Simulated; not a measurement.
# CuAs2: the cost of one run

Method: DFT PBE, scalar-relativistic, plane waves, PAW.

## (1) Starting point

Symmetry: I4/mmm, No. 139, tetragonal system. The conventional cell has a = 4.100 Å, b = 4.100 Å, c = 13.780 Å, α = 90.00°, β = 90.00°, γ = 90.00°. Around Cu (site symmetry 4mm) lie 9 As at 2.66 to 2.94 Å. As (site symmetry mmm) has 4 Cu at 2.77 Å and 4 As at 2.90 Å as nearest neighbours. As (site symmetry 4mm) is surrounded by 5 Cu at 2.66 to 2.94 Å.

Coordinates:

```cif
data_structure
_symmetry_space_group_name_H-M 'I4/mmm'
_symmetry_Int_Tables_number 139
_cell_length_a 4.1005
_cell_length_b 4.1005
_cell_length_c 13.7804
_cell_angle_alpha 90.000
_cell_angle_beta 90.000
_cell_angle_gamma 90.000
_cell_volume 231.70
loop_
_atom_site_label
_atom_site_type_symbol
_atom_site_symmetry_multiplicity
_atom_site_Wyckoff_symbol
_atom_site_fract_x
_atom_site_fract_y
_atom_site_fract_z
_atom_site_occupancy
Cu1 Cu 4 e 0.00000 0.00000 0.13500 1
As1 As 4 c 0.00000 0.50000 0.00000 1
As2 As 4 e 0.00000 0.00000 0.32800 1
```

(A quick probe on a coarse mesh, which set the mesh and smearing, is not shown.)

## (3) Rough relaxation on the coarse mesh

Input file input.yaml:

```yaml
crystal:
  lattice:
    - [-2.0502314862, 2.0502314862, 6.8901948004]
    - [2.0502314862, -2.0502314862, 6.8901948004]
    - [2.0502314862, 2.0502314862, -6.8901948004]
  atoms:
    - { symbol: Cu, position: [0.135, 0.135, 0.0] }
    - { symbol: Cu, position: [0.865, 0.865, 0.0] }
    - { symbol: As, position: [0.5, 0.0, 0.5] }
    - { symbol: As, position: [0.0, 0.5, 0.5] }
    - { symbol: As, position: [0.328, 0.328, 0.0] }
    - { symbol: As, position: [0.672, 0.672, 0.0] }
basis:
  ecutwfc: 420
kpoints:
  mp_grid: { grid: [6, 6, 6] }
hamiltonian:
  xc: pbe
scf:
  occupations: { method: gaussian, width: 0.1 }
  lower_state_search: "off"
output:
  forces: true
  stress: true
  eigenvalues: true
relax:
  adjacent_minimum: "off"
  f_tol: 0.04
  max_steps: 70
  cell: { stress_tol: 0.4 }
```

Launch:

```console
> dft run input.yaml --threads 1 --pin off --max-ram 2560MiB --backend cpu --events-out ev --progress --plain --runs-dir out
```

What time and memory should one allow on 1 thread of AMD EPYC 9R14 (Zen 4), shared host?

About 55 s, with a peak of 0.55 GiB.
